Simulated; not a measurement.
## CH2BF3, SMILES BC(F)(F)F: energies of removing a hydrogen, step by step

With the DFT code, driven from Python.

At the Python prompt:
```pycon
>>> import dft as az
>>> from ase import Atoms
>>> def energy(molecule, charge=0, unpaired=0):
...     calc = molecule.calculation().basis(gaussian="def2-SVPD").functional("r2scan")
...     if charge:
...         calc = calc.charge(charge)
...     if unpaired:
...         calc = calc.spin("collinear", total=unpaired)
...     report = calc.run(threads=1, backend="cpu").report
...     if report["published_state_doubts"]:
...         print("  doubts:", report["published_state_doubts"])
...     return report["free_energy_ev"]
...
>>> def without(molecule, index):
...     rest = az.Crystal.molecule()
...     for i, site in enumerate(molecule.cartesian_sites):
...         if i != index:
...             rest = rest.atom(site.symbol, site.position_ang)
...     return rest
...
>>> atoms = Atoms(["B", "C", "F", "F", "F", "H", "H"], positions=[
...     (-0.6922, 0.3537, -0.4371),
...     (0.4031, -0.3925, 0.3107),
...     (-0.0613, -0.7308, 1.5635),
...     (0.7974, -1.5259, -0.3946),
...     (1.5297, 0.4047, 0.3946),
...     (-1.3051, 1.2753, 0.1299),
...     (-0.6104, 0.5475, -1.6128),
... ])
>>> ch2bf3 = az.Crystal.molecule_from_ase(atoms)
>>> whole = energy(ch2bf3, 0)
>>> hydrogen = energy(az.Crystal.molecule().atom("H", (0, 0, 0)), 0, 1)
>>> print(f"E(molecule) = {whole:.5f} eV, E(H) = {hydrogen:.5f} eV")
E(molecule) = -9883.57718 eV, E(H) = -13.58417 eV
>>> for index in [6]:
...     radical = energy(without(ch2bf3, index), 0, 1)
...     print(f"H{index}: homolysis {96.485332 * (radical + hydrogen - whole):.1f} kJ/mol")
...     anion = energy(without(ch2bf3, index), -1)
...     print(f"H{index}: loss of a proton {96.485332 * (anion - whole):.1f} kJ/mol")
...
H6: homolysis 422.6 kJ/mol
H6: loss of a proton 1676.9 kJ/mol
```

Total energies depend on the basis set; only differences at equal settings carry meaning. The geometry is a force-field or estimated start, not a minimum of this method, and the basis set is short of its limit. All parts are taken at fixed geometry, without zero-point energy. It ran for 14 s on 1 thread of AMD EPYC 9B14 (Zen 4) (shared host), peak memory 0.28 GiB.
